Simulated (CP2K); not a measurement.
# GeSiH4O (SMILES [SiH3][O][GeH]): MNDO, part 2 of 2

CP2K 2026.2. Earlier steps stand in the parts before.

### 3 The doublet cation at the same level

The input, job.inp:

```
&GLOBAL
    PROJECT_NAME job
    RUN_TYPE ENERGY_FORCE
    PRINT_LEVEL MEDIUM
&END GLOBAL

&FORCE_EVAL
    METHOD QS
    &DFT
        CHARGE 1
        MULTIPLICITY 2
        UKS T
        # Quickstep
        &QS
            METHOD MNDO
            EPS_DEFAULT 1.0E-10
            &SE
                &COULOMB
                    CUTOFF [angstrom] 50
                    RC_RANGE [angstrom] 0
                &END COULOMB
                &EXCHANGE
                    CUTOFF [angstrom] 50
                    RC_RANGE [angstrom] 0
                &END EXCHANGE
            &END SE
        &END QS
        &POISSON
            PERIODIC NONE
            POISSON_SOLVER ANALYTIC
        &END POISSON
        &SCF
            SCF_GUESS ATOMIC
            EPS_SCF 1.0E-07
            MAX_SCF 100
            ADDED_MOS 8
            &DIAGONALIZATION
                ALGORITHM STANDARD
            &END DIAGONALIZATION
            &MIXING
                METHOD DIRECT_P_MIXING
                ALPHA 0.4
            &END MIXING
        &END SCF
        # extra output
        &PRINT
            &MOMENTS
                PERIODIC F
                REFERENCE COM
                MAX_MOMENT 1
            &END MOMENTS
            &MO ON
                ENERGIES T
                OCCUPATION_NUMBERS T
                NDIGITS 6
                &EACH
                    QS_SCF 0
                &END EACH
                ADD_LAST NUMERIC
            &END MO
            &HIRSHFELD OFF
            &END HIRSHFELD
        &END PRINT
    &END DFT
    # structure
    &SUBSYS
        &CELL
            ABC 14.1 13.7 12.6
            PERIODIC NONE
        &END CELL
        &COORD
            Si     5.969150     7.428350     6.046400
            O      7.244350     6.638150     6.716600
            Ge     7.972250     5.021250     6.477100
            H      5.301650     6.579850     5.019100
            H      6.449950     8.678750     5.405400
            H      4.988350     7.765550     7.109300
            H      9.111650     5.262350     7.580900
        &END COORD
    &END SUBSYS
    # extra output
    &PRINT
        &FORCES ON
        &END FORCES
    &END PRINT
&END FORCE_EVAL
```

Run with:

```bash
$ OMP_NUM_THREADS=1 cp2k.psmp -i job.inp > job.out 2>&1
```

The program printed:

```text
CP2K| version string:                                       CP2K version 2026.2
 CP2K| Input file name                                                   job.inp

 GLOBAL| Basis set file name                                           BASIS_SET
 GLOBAL| Potential file name                                           POTENTIAL
 GLOBAL| Coordinate file name                                      __STD_INPUT__
 GLOBAL| Method name                                                        CP2K
 GLOBAL| Project name                                                        job
 GLOBAL| Run type                                                   ENERGY_FORCE
 GLOBAL| FFT library                                                       FFTW3
 GLOBAL| Diagonalization library                                       ScaLAPACK
 GLOBAL| Global print level                                               MEDIUM
 GLOBAL| Total number of message passing processes                             1
 GLOBAL| Number of threads for this process                                    1
 GLOBAL| CPU model name                                 Intel(R) Xeon(R) 6975P-C

 CELL| Volume [angstrom^3]:                                          2433.942000
 CELL| Vector a [angstrom]:      14.100     0.000     0.000   |a| =    14.100000
 CELL| Vector b [angstrom]:       0.000    13.700     0.000   |b| =    13.700000
 CELL| Vector c [angstrom]:       0.000     0.000    12.600   |c| =    12.600000
 CELL| Angle (b,c), alpha [degree]:                                    90.000000
 CELL| Angle (a,c), beta  [degree]:                                    90.000000
 CELL| Angle (a,b), gamma [degree]:                                    90.000000
 CELL| Numerically orthorhombic:                                             YES
 CELL| Periodicity                                                          NONE

 GENERATE|  Preliminary Number of Bonds generated:                             0
 GENERATE|  Achieved consistency in connectivity generation.

                                   2008 - 2015

 SEMIEMPIRICAL|                             Coulomb Integral cutoff/taper values
 SEMIEMPIRICAL| Cutoff [a.u.]                                             94.486
 SEMIEMPIRICAL| Taper  [a.u.]                                             94.486
 SEMIEMPIRICAL| Range  [a.u.]                                              0.000

 SEMIEMPIRICAL|                            Exchange Integral cutoff/taper values
 SEMIEMPIRICAL| Cutoff [a.u.]                                             94.486
 SEMIEMPIRICAL| Taper  [a.u.]                                             94.486
 SEMIEMPIRICAL| Range  [a.u.]                                              0.000

 *** WARNING in qs_environment.F:2210 :: More added MOs requested than     ***
 *** available. The full set of unoccupied MOs will be used. Use           ***
 *** 'ADDED_MOS -1' to always use all available MOs and to get rid of this ***
 *** warning.                                                              ***

 ATOMIC KIND INFORMATION

  1. Atomic kind: Si                                    Number of atoms:       1

     Orbital Basis Set                                            Silicon_STO-6G

       Number of orbital shell sets:                                           2
       Number of orbital shells:                                               2
       Number of primitive Cartesian functions:                               12
       Number of Cartesian basis functions:                                    4
       Number of spherical basis functions:                                    4
       Norm type:                                                              2

     AE Potential information for                                        Silicon
       Gaussian exponent of the core charge distribution:               1.623245
       Electronic configuration (s p d ...):                       2   2   0   0

  2. Atomic kind: O                                     Number of atoms:       1

     Orbital Basis Set                                             Oxygen_STO-6G

       Number of orbital shell sets:                                           2
       Number of orbital shells:                                               2
       Number of primitive Cartesian functions:                               12
       Number of Cartesian basis functions:                                    4
       Number of spherical basis functions:                                    4
       Norm type:                                                              2

     AE Potential information for                                         Oxygen
       Gaussian exponent of the core charge distribution:               3.753049
       Electronic configuration (s p d ...):                       2   4   0   0

  3. Atomic kind: Ge                                    Number of atoms:       1

     Orbital Basis Set                                          Germanium_STO-6G

       Number of orbital shell sets:                                           2
       Number of orbital shells:                                               2
       Number of primitive Cartesian functions:                               12
       Number of Cartesian basis functions:                                    4
       Number of spherical basis functions:                                    4
       Norm type:                                                              2

[... 95 lines left out ...]
  Step     Update method      Time    Convergence         Total energy    Change
[... 25 lines left out ...]
  *** SCF run converged in    23 steps ***

  Core-core repulsion energy [eV]:                            737.06915709654618
  Core Hamiltonian energy [eV]:                              -838.26933753392871
  Two-electron integral energy [eV]:                         -875.79221404726229
  Electronic energy [eV]:                                   -1276.16544455755979

  Total energy [eV]:                                         -539.09628746101362

  Atomic reference energy [eV]:                               544.78344590809263
  Heat of formation [kcal/mol]:                               131.14899978736381

 MO| ALPHA EIGENVALUES AND OCCUPATION NUMBERS
 MO|
 MO|  Index      Eigenvalue [a.u.]        Eigenvalue [eV]             Occupation
 MO|      1              -1.614748             -43.939532               1.000000
 MO|      2              -0.859438             -23.386497               1.000000
 MO|      3              -0.765471             -20.829515               1.000000
[... 12 lines of this table left out ...]
 MO|     16               0.000237               0.006456               0.000000
 MO| Sum:                                                               9.000000
 MO| E(Fermi):           -0.540109 a.u.        -14.697102 eV
 MO| Band gap:            0.305480 a.u.          8.312543 eV

 MO| BETA EIGENVALUES AND OCCUPATION NUMBERS
 MO|
 MO|  Index      Eigenvalue [a.u.]        Eigenvalue [eV]             Occupation
 MO|      1              -1.613616             -43.908712               1.000000
 MO|      2              -0.858905             -23.372005               1.000000
 MO|      3              -0.751307             -20.444113               1.000000
[... 12 lines of this table left out ...]
 MO|     16               0.000453               0.012326               0.000000
 MO| Sum:                                                               8.000000
 MO| E(Fermi):           -0.540354 a.u.        -14.703784 eV
 MO| Band gap:            0.275001 a.u.          7.483168 eV

 POPULATION ANALYSIS

 # Atom  Element  Kind  Atomic population (alpha,beta)   Net charge  Spin moment
      1     Si       1           1.240601     1.238314     1.521085     0.002287
      2     O        2           3.448326     3.458975    -0.907301    -0.010649
      3     Ge       3           1.574511     0.813764     1.611725     0.760746
      4     H        4           0.685199     0.685533    -0.370732    -0.000334
      5     H        4           0.655428     0.655965    -0.311393    -0.000536
      6     H        4           0.655467     0.656011    -0.311478    -0.000545
      7     H        4           0.740469     0.491438    -0.231908     0.249031
 # Total charge and spin         9.000000     8.000000     1.000000

 SE_DIPOLE| Dipole type                                             non-periodic
 SE_DIPOLE| Moment [a.u.]          -0.67052425       2.07634456       0.53348697
 SE_DIPOLE| Moment [Debye]         -1.70430248       5.27754097       1.35598850
 SE_DIPOLE| Derivative [a.u.]       0.00000000       0.00000000       0.00000000

 ENERGY| Total FORCE_EVAL ( QS ) energy [hartree]            -19.811424891245519

 FORCES| Atomic forces [hartree/bohr]
 FORCES|   Atom     x               y               z               |f|
 FORCES|      1 -4.50999995E-02  5.39320672E-02 -9.85885155E-03   7.09920755E-02
 FORCES|      2  1.07065120E-02 -7.69993158E-02 -3.19127725E-02   8.40354037E-02
 FORCES|      3  6.04604384E-03  7.40978094E-02  4.47025632E-02   8.67488280E-02
[... 4 lines of this table left out ...]
 FORCES| Sum     9.02056208E-17  1.38777878E-16  2.22044605E-16
 FORCES| Total atomic force                                       2.76947937E-16

 MEMORY| Estimated peak process memory [MiB]                                 187

 -------------------------------------------------------------------------------
 ----                             MULTIGRID INFO                            ----
 -------------------------------------------------------------------------------
 total grid count     :          1806              cutoff [a.u.]            1.00

 -------------------------------------------------------------------------------
 -                                                                             -
 -                                T I M I N G                                  -
 -                                                                             -
 -------------------------------------------------------------------------------
 SUBROUTINE                       CALLS  ASD         SELF TIME        TOTAL TIME
                                MAXIMUM       AVERAGE  MAXIMUM  AVERAGE  MAXIMUM
 CP2K                                 1  1.0    0.003    0.003    0.053    0.053
 qs_forces                            1  2.0    0.000    0.000    0.046    0.046
 qs_energies                          1  3.0    0.000    0.000    0.044    0.044
 scf_env_do_scf                       1  4.0    0.000    0.000    0.043    0.043
 scf_env_do_scf_inner_loop           23  5.0    0.001    0.001    0.043    0.043
 qs_scf_new_mos                      23  6.0    0.000    0.000    0.033    0.033
 calculate_dm_sparse                 46  7.0    0.000    0.000    0.020    0.020
 cp_dbcsr_plus_fm_fm_t               46  8.0    0.000    0.000    0.020    0.020
 dbcsr_multiply_generic              46  9.0    0.001    0.001    0.015    0.015
 make_m2s                            92 10.0    0.001    0.001    0.009    0.009
 rebuild_ks_matrix                   24  6.9    0.000    0.000    0.008    0.008
 build_se_fock_matrix                24  7.9    0.000    0.000    0.008    0.008
 qs_ks_update_qs_env                 23  6.0    0.000    0.000    0.008    0.008
 build_fock_matrix_coulomb           24  8.9    0.001    0.001    0.006    0.006
 dbcsr_complete_redistribute        138  9.3    0.002    0.002    0.005    0.005
 -------------------------------------------------------------------------------

 -------------------------------------------------------------------------------
```

It took 0.99 s on 1 thread of Intel Xeon 6975P-C (Granite Rapids), shared host; peak memory 0.18 GiB.

### 4 Results

This closing draws on all 2 parts.

At MNDO:

| quantity | value |
| --- | --- |
| singlet GeSiH4O: total energy | -20.08731 Eh |
| singlet GeSiH4O: dipole moment | 2.00 D |
| singlet GeSiH4O: HOMO energy | -7.79 eV |
| singlet GeSiH4O: heat of formation at this unrelaxed shape | -42.0 kcal/mol |
| singlet GeSiH4O: largest force on an atom | 2.794 eV/Å |
| doublet cation: total energy | -19.81142 Eh |
| doublet cation: HOMO energy (highest over α and β) | -14.70 eV |
| doublet cation: LUMO energy (lowest over α and β) | -7.22 eV |
| doublet cation: heat of formation at this unrelaxed shape | 131.1 kcal/mol |
| doublet cation: largest force on an atom | 4.461 eV/Å |
| vertical ionisation energy (to the doublet cation) | 7.507 eV |

What this shows: Removing an electron at fixed nuclei costs 7.51 eV (173 kcal/mol). The largest force (singlet GeSiH4O) is 2.79 eV/Å: the shape isn't a stationary point for this species at this level.
